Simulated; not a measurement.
# C₅H₁₀O₂: geometry at several levels, part 2 of 2

The task, for C₅H₁₀O₂: geometry at several levels.

Gaussian bases. Earlier steps stand in the parts before.

**4. Relaxation, HF/6-31G***

File input.yaml:

```yaml
crystal:
  periodic: [false, false, false]
  atoms:
    - { symbol: C, position_ang: [-2.27946909, 1.2524897, -0.665474] }
    - { symbol: C, position_ang: [-2.11237654, -0.2125778, -0.25729673] }
    - { symbol: C, position_ang: [-0.74206287, -0.79186957, -0.61664165] }
    - { symbol: C, position_ang: [0.39022713, -0.18866512, 0.19379701] }
    - { symbol: O, position_ang: [0.2735309, 0.38372181, 1.26137226] }
    - { symbol: O, position_ang: [1.5878026, -0.38996393, -0.41557195] }
    - { symbol: C, position_ang: [2.72755952, 0.10037572, 0.29927364] }
    - { symbol: H, position_ang: [-2.145317, 1.38720313, -1.75969361] }
    - { symbol: H, position_ang: [-3.287912, 1.63141517, -0.40363119] }
    - { symbol: H, position_ang: [-1.5382255, 1.89511722, -0.14862461] }
    - { symbol: H, position_ang: [-2.89645245, -0.83369463, -0.73963313] }
    - { symbol: H, position_ang: [-2.25699341, -0.31180612, 0.83902679] }
    - { symbol: H, position_ang: [-0.71622917, -1.8876392, -0.42393193] }
    - { symbol: H, position_ang: [-0.50685431, -0.675225, -1.69540344] }
    - { symbol: H, position_ang: [2.63452247, 1.1877008, 0.49647412] }
    - { symbol: H, position_ang: [2.83798616, -0.41645422, 1.27477366] }
    - { symbol: H, position_ang: [3.60426357, -0.10176794, -0.34204524] }
basis:
  gaussian: { orbitals: "6-31G*" }
hamiltonian:
  xc: hf
relax:
  f_tol: 0.004
  max_steps: 150
```

Started as:

```
> dft run input.yaml --threads 4 --pin off --max-ram 10240MiB --backend cpu --events-out ev --progress --plain --runs-dir out
```

The program printed, cut to the lines that bear on the results:

```text
Warning: RAYON_NUM_THREADS=4 ignored (pool sized by the plan → 4); use --threads N
[...]
Functional definition: HF
[...]
1442 factors; integrals over basis functions are off by at most 4.3e-4 eV
[...]
mean field -9385.19093207 eV, -344.8994052425 hartree, gradient 1.2e-5 eV, S^2 0.000000; 0 other end points of the search recorded, 0 dependent functions left out
[...]
reference -9385.19093207 eV, -344.8994052425 hartree; 28, 28 occupied and 97, 97 virtual orbitals, 1442 factors
relax step   1: F+E_penalty+E_count = -9385.19093207 eV  Δ(F+E_penalty+E_count) = +0.000e0 eV  max|allowed force component| = 2.532e0 eV/Å  Δτ_max = 0.0000 Å  (38 SCF iters, accepted)
[...]
relax step   5: F+E_penalty+E_count = -9385.39239332 eV  Δ(F+E_penalty+E_count) = -7.685e-4 eV  max|allowed force component| = 3.122e-2 eV/Å  Δτ_max = 0.0071 Å  (29 SCF iters, accepted)
[...]
Atom 7 at    -2.235986     1.370729    -1.723638 Å, force    -0.000096    -0.000004    -0.000073 eV/Å
Atom 8 at    -3.344206     1.547489    -0.376535 Å, force    -0.000013     0.000033     0.000042 eV/Å
Atom 9 at    -1.642990     1.904555    -0.155801 Å, force     0.000061     0.000013     0.000099 eV/Å
Atom 10 at    -2.835991    -0.850676    -0.726871 Å, force    -0.000424     0.000021    -0.000061 eV/Å
Atom 11 at    -2.227874    -0.327668     0.821629 Å, force     0.000119    -0.000078    -0.000093 eV/Å
Atom 12 at    -0.647856    -1.807571    -0.496463 Å, force     0.000006     0.000016     0.000021 eV/Å
Atom 13 at    -0.501800    -0.555609    -1.688218 Å, force     0.000033     0.000078     0.000021 eV/Å
Atom 14 at     2.732821     1.125096     0.392761 Å, force     0.000106    -0.000257     0.000168 eV/Å
Atom 15 at     2.785340    -0.369472     1.323697 Å, force     0.000124     0.000305    -0.000069 eV/Å
Atom 16 at     3.590434    -0.284821    -0.252567 Å, force     0.000218     0.000190     0.000277 eV/Å
Dipole moment:     0.155565    -0.190543    -0.275088 e Å
```

Wall time 25 s (4 threads of Arm Neoverse V1, shared host); peak memory 0.3 GiB.

The steps of the relaxation:

```
step  energy from step 1 (eV)  largest force component (eV/Å)
   1                   0.0000                          2.5324
   2                  -0.1903                          0.3928
   3                  -0.2003                          0.2029
   4                  -0.2007                          0.1747
   5                  -0.2015                          0.0312
   6                  -0.2016                          0.0075
   7                  -0.2019                          0.0537
   8                  -0.2022                          0.0761
   9                  -0.2025                          0.0633
  10                  -0.2027                          0.0541
  11                  -0.2029                          0.0636
  12                  -0.2030                          0.0389
  13                  -0.2028                          0.1289
  14                  -0.2030                          0.0122
  15                  -0.2030                          0.0116
  16                  -0.2031                          0.0088
  17                  -0.2031                          0.0010
```

Step 1 is the start. Step 13 was tried and not accepted.

Before: Bond lengths (14 of 16 bonds, heavy atoms first): C1–C2 1.530 Å, C2–C3 1.531 Å, C3–C4 1.517 Å, C4–O5 1.217 Å, C4–O6 1.359 Å, O6–C7 1.432 Å, C1–H8 1.111 Å, C1–H9 1.109 Å, C1–H10 1.109 Å, C2–H11 1.110 Å, C2–H12 1.110 Å, C3–H13 1.113 Å, C3–H14 1.110 Å, C7–H15 1.109 Å. Angles (14 of 28 angles, heavy atoms first): C1–C2–C3 113.4°, C2–C3–C4 113.1°, C3–C4–O5 125.7°, C3–C4–O6 111.1°, O5–C4–O6 123.2°, C4–O6–C7 115.3°, C1–C2–H11 110.0°, C1–C2–H12 109.6°, C3–C2–H11 108.6°, C3–C2–H12 108.3°, C2–C1–H8 111.5°, C2–C1–H9 111.3°, C2–C1–H10 111.0°, C2–C3–H13 110.7°.

After: Bond lengths (14 of 16 bonds, heavy atoms first): C1–C2 1.529 Å, C2–C3 1.528 Å, C3–C4 1.511 Å, C4–O5 1.189 Å, C4–O6 1.326 Å, O6–C7 1.416 Å, C1–H8 1.087 Å, C1–H9 1.085 Å, C1–H10 1.084 Å, C2–H11 1.086 Å, C2–H12 1.084 Å, C3–H13 1.087 Å, C3–H14 1.085 Å, C7–H15 1.080 Å. Angles (14 of 28 angles, heavy atoms first): C1–C2–C3 113.5°, C2–C3–C4 114.0°, C3–C4–O5 125.6°, C3–C4–O6 111.3°, O5–C4–O6 123.1°, C4–O6–C7 117.0°, C1–C2–H11 109.3°, C1–C2–H12 109.7°, C3–C2–H11 108.0°, C3–C2–H12 109.1°, C2–C1–H8 111.1°, C2–C1–H9 110.7°, C2–C1–H10 111.2°, C2–C3–H13 110.6°.

**5. Relaxation, LDA/def2-SVP**

input.yaml, as its differences from that of step 4:

```diff
@@ -21,5 +21,5 @@
 basis:
-  gaussian: { orbitals: "6-31G*" }
+  gaussian: { orbitals: def2-SVP }
 hamiltonian:
-  xc: hf
+  xc: lda
 relax:
```

Started as:

```
> dft run input.yaml --threads 4 --pin off --max-ram 10240MiB --backend cpu --events-out ev --progress --plain --runs-dir out
```

The program printed, cut to the lines that bear on the results:

```text
Warning: RAYON_NUM_THREADS=4 ignored (pool sized by the plan → 4); use --threads N
[...]
Functional definition: SPW92
[...]
1656 factors; their error is unknown
[...]
mean field -9356.33244603 eV, -343.8388754417 hartree, gradient 1.4e-5 eV, S^2 0.000000; 0 other end points of the search recorded, 0 dependent functions left out
[...]
reference -9356.33248235 eV, -343.8388767763 hartree; 28, 28 occupied and 120, 120 virtual orbitals, 1656 factors
relax step   1: F+E_penalty+E_count = -9356.33244603 eV  Δ(F+E_penalty+E_count) = +0.000e0 eV  max|allowed force component| = 7.031e-1 eV/Å  Δτ_max = 0.0000 Å  (32 SCF iters, accepted)
[...]
relax step   5: F+E_penalty+E_count = -9356.37898289 eV  Δ(F+E_penalty+E_count) = -4.002e-4 eV  max|allowed force component| = 4.559e-2 eV/Å  Δτ_max = 0.0343 Å  (31 SCF iters, accepted)
[...]
Atom 7 at    -2.184564     1.380705    -1.716876 Å, force     0.000018     0.000044    -0.000043 eV/Å
Atom 8 at    -3.277750     1.597881    -0.312368 Å, force     0.000036    -0.000037    -0.000038 eV/Å
Atom 9 at    -1.514927     1.854306    -0.113724 Å, force    -0.000015    -0.000031    -0.000012 eV/Å
Atom 10 at    -2.875127    -0.859364    -0.709485 Å, force    -0.000020    -0.000023     0.000015 eV/Å
Atom 11 at    -2.178820    -0.346308     0.853258 Å, force    -0.000103    -0.000056     0.000061 eV/Å
Atom 12 at    -0.650698    -1.861049    -0.518016 Å, force     0.000007     0.000015     0.000029 eV/Å
Atom 13 at    -0.522517    -0.594164    -1.744754 Å, force     0.000066     0.000006     0.000070 eV/Å
Atom 14 at     2.639574     1.173792     0.367437 Å, force    -0.000008    -0.000125    -0.000017 eV/Å
Atom 15 at     2.700834    -0.306739     1.371203 Å, force    -0.000032     0.000042    -0.000143 eV/Å
Atom 16 at     3.599481    -0.262892    -0.212743 Å, force    -0.000118     0.000017     0.000012 eV/Å
Dipole moment:     0.166645    -0.181966    -0.217412 e Å
```

Wall time 27 s (4 threads of Arm Neoverse V1, shared host); peak memory 0.2 GiB.

The steps of the relaxation:

| step | E - E(step 1) (eV) | largest force component (eV/Å) |
| --- | --- | --- |
| 1 | 0.0000 | 0.7031 |
| 2 | -0.0388 | 0.3663 |
| 3 | -0.0456 | 0.1533 |
| 4 | -0.0461 | 0.0877 |
| 5 | -0.0465 | 0.0456 |
| 6 | -0.0472 | 0.0208 |
| 7 | -0.0477 | 0.0311 |
| 8 | -0.0481 | 0.0572 |
| 9 | -0.0483 | 0.0462 |
| 10 | -0.0484 | 0.0210 |
| 11 | -0.0481 | 0.1196 |
| 12 | -0.0485 | 0.0077 |
| 13 | -0.0485 | 0.0064 |
| 14 | -0.0485 | 0.0039 |
| 15 | -0.0485 | 0.0060 |
| 16 | -0.0485 | 0.0043 |
| 17 | -0.0485 | 0.0056 |
| 18 | -0.0485 | 0.0138 |
| 19 | -0.0485 | 0.0005 |

Step 1 is the start. Steps 11, 18 were tried and not accepted.

Before: Bond lengths (14 of 16 bonds, heavy atoms first): C1–C2 1.530 Å, C2–C3 1.531 Å, C3–C4 1.517 Å, C4–O5 1.217 Å, C4–O6 1.359 Å, O6–C7 1.432 Å, C1–H8 1.111 Å, C1–H9 1.109 Å, C1–H10 1.109 Å, C2–H11 1.110 Å, C2–H12 1.110 Å, C3–H13 1.113 Å, C3–H14 1.110 Å, C7–H15 1.109 Å. Angles (14 of 28 angles, heavy atoms first): C1–C2–C3 113.4°, C2–C3–C4 113.1°, C3–C4–O5 125.7°, C3–C4–O6 111.1°, O5–C4–O6 123.2°, C4–O6–C7 115.3°, C1–C2–H11 110.0°, C1–C2–H12 109.6°, C3–C2–H11 108.6°, C3–C2–H12 108.3°, C2–C1–H8 111.5°, C2–C1–H9 111.3°, C2–C1–H10 111.0°, C2–C3–H13 110.7°.

After: Bond lengths (14 of 16 bonds, heavy atoms first): C1–C2 1.512 Å, C2–C3 1.511 Å, C3–C4 1.497 Å, C4–O5 1.211 Å, C4–O6 1.339 Å, O6–C7 1.409 Å, C1–H8 1.113 Å, C1–H9 1.110 Å, C1–H10 1.111 Å, C2–H11 1.113 Å, C2–H12 1.113 Å, C3–H13 1.115 Å, C3–H14 1.115 Å, C7–H15 1.112 Å. Angles (14 of 28 angles, heavy atoms first): C1–C2–C3 112.7°, C2–C3–C4 112.5°, C3–C4–O5 125.6°, C3–C4–O6 111.8°, O5–C4–O6 122.6°, C4–O6–C7 114.8°, C1–C2–H11 110.6°, C1–C2–H12 109.4°, C3–C2–H11 109.1°, C3–C2–H12 108.1°, C2–C1–H8 111.4°, C2–C1–H9 111.9°, C2–C1–H10 110.2°, C2–C3–H13 111.9°.

**6. Relaxation, PBE-D4/def2-SVP**

input.yaml, as its differences from that of step 5:

```diff
@@ -23,3 +23,4 @@
 hamiltonian:
-  xc: lda
+  xc: pbe
+  dispersion: d4
 relax:
```

Started as:

```
> dft run input.yaml --threads 4 --pin off --max-ram 10240MiB --backend cpu --events-out ev --progress --plain --runs-dir out
```

The program printed, cut to the lines that bear on the results:

```text
Warning: RAYON_NUM_THREADS=4 ignored (pool sized by the plan → 4); use --threads N
[...]
Functional definition: PBE
[...]
1656 factors; their error is unknown
[...]
mean field -9424.19794215 eV, -346.3328864232 hartree, gradient 2.7e-5 eV, S^2 0.000000; 0 other end points of the search recorded, 0 dependent functions left out
[...]
reference -9424.19798127 eV, -346.3328878609 hartree; 28, 28 occupied and 120, 120 virtual orbitals, 1656 factors
relax step   1: F+E_penalty+E_count = -9424.52753999 eV  Δ(F+E_penalty+E_count) = +0.000e0 eV  max|allowed force component| = 1.749e-2 eV/Å  Δτ_max = 0.0000 Å  (32 SCF iters, accepted)
[...]
relax step   3: F+E_penalty+E_count = -9424.52771174 eV  Δ(F+E_penalty+E_count) = -1.280e-4 eV  max|allowed force component| = 3.030e-2 eV/Å  Δτ_max = 0.0304 Å  (32 SCF iters, accepted)
[...]
Atom 7 at    -2.186863     1.390183    -1.749044 Å, force    -0.000014    -0.000089    -0.000099 eV/Å
Atom 8 at    -3.313700     1.610008    -0.376095 Å, force     0.000115     0.000129     0.000106 eV/Å
Atom 9 at    -1.564692     1.897588    -0.143475 Å, force     0.000069     0.000236     0.000070 eV/Å
Atom 10 at    -2.887811    -0.847121    -0.736278 Å, force     0.000027     0.000364     0.000122 eV/Å
Atom 11 at    -2.243228    -0.325507     0.839838 Å, force     0.000377     0.000099    -0.000080 eV/Å
Atom 12 at    -0.690968    -1.871779    -0.461141 Å, force     0.000125     0.000218    -0.000116 eV/Å
Atom 13 at    -0.506570    -0.635268    -1.710291 Å, force    -0.000116    -0.000062    -0.000193 eV/Å
Atom 14 at     2.680840     1.181708     0.438252 Å, force    -0.000095     0.001630     0.000298 eV/Å
Atom 15 at     2.800977    -0.377105     1.318339 Å, force    -0.000038    -0.001042     0.001585 eV/Å
Atom 16 at     3.622139    -0.190719    -0.292051 Å, force     0.001237    -0.000426    -0.001019 eV/Å
Dipole moment:     0.155913    -0.151284    -0.231866 e Å
```

Wall time 25 s (4 threads of Arm Neoverse V1, shared host); peak memory 0.2 GiB.

The steps of the relaxation:

```
step  E - E(step 1) (eV)  largest force component (eV/Å)
   1              0.0000                          0.0175
   2              0.0000                          0.0085
   3             -0.0002                          0.0303
   4             -0.0001                          0.0594
   5             -0.0002                          0.0154
   6             -0.0003                          0.0121
   7             -0.0003                          0.0120
   8             -0.0004                          0.0072
   9             -0.0004                          0.0037
  10             -0.0004                          0.0085
  11             -0.0004                          0.0016
```

Step 1 is the start. Step 4 was tried and not accepted.

Before: Bond lengths (14 of 16 bonds, heavy atoms first): C1–C2 1.530 Å, C2–C3 1.531 Å, C3–C4 1.517 Å, C4–O5 1.217 Å, C4–O6 1.359 Å, O6–C7 1.432 Å, C1–H8 1.111 Å, C1–H9 1.109 Å, C1–H10 1.109 Å, C2–H11 1.110 Å, C2–H12 1.110 Å, C3–H13 1.113 Å, C3–H14 1.110 Å, C7–H15 1.109 Å. Angles (14 of 28 angles, heavy atoms first): C1–C2–C3 113.4°, C2–C3–C4 113.1°, C3–C4–O5 125.7°, C3–C4–O6 111.1°, O5–C4–O6 123.2°, C4–O6–C7 115.3°, C1–C2–H11 110.0°, C1–C2–H12 109.6°, C3–C2–H11 108.6°, C3–C2–H12 108.3°, C2–C1–H8 111.5°, C2–C1–H9 111.3°, C2–C1–H10 111.0°, C2–C3–H13 110.7°.

After: Bond lengths (14 of 16 bonds, heavy atoms first): C1–C2 1.530 Å, C2–C3 1.530 Å, C3–C4 1.517 Å, C4–O5 1.217 Å, C4–O6 1.358 Å, O6–C7 1.432 Å, C1–H8 1.111 Å, C1–H9 1.109 Å, C1–H10 1.109 Å, C2–H11 1.110 Å, C2–H12 1.110 Å, C3–H13 1.113 Å, C3–H14 1.111 Å, C7–H15 1.109 Å. Angles (14 of 28 angles, heavy atoms first): C1–C2–C3 113.5°, C2–C3–C4 113.2°, C3–C4–O5 125.8°, C3–C4–O6 111.0°, O5–C4–O6 123.2°, C4–O6–C7 115.2°, C1–C2–H11 110.0°, C1–C2–H12 109.5°, C3–C2–H11 108.5°, C3–C2–H12 108.4°, C2–C1–H8 111.4°, C2–C1–H9 111.3°, C2–C1–H10 110.9°, C2–C3–H13 110.9°.

**7. The levels compared**

```
          level  C1–C2 (Å)  C2–C3 (Å)  C3–C4 (Å)  rotational constants (MHz)  dipole (D)  CPU time
      HF/STO-3G     1.5410     1.5442     1.5445      6137.2, 1392.5, 1276.3        0.81      32 s
      HF/6-31G*     1.5286     1.5279     1.5108      6375.4, 1408.2, 1310.1        1.77      94 s
   LDA/def2-SVP     1.5122     1.5112     1.4975          6296, 1463, 1341.4        1.58      98 s
PBE-D4/def2-SVP     1.5298     1.5301     1.5174        6019.4, 1406.3, 1314        1.53      93 s
```

Constants are for the commonest isotopes at the equilibrium geometry; times are CPU times of the relaxations.

**8. Outcome**

This closing draws on all 2 parts.

| quantity | value |
| --- | --- |
| C1–C2 at PBE-D4/def2-SVP | 1.530 Å |
| C2–C3 at PBE-D4/def2-SVP | 1.530 Å |
| C3–C4 at PBE-D4/def2-SVP | 1.517 Å |

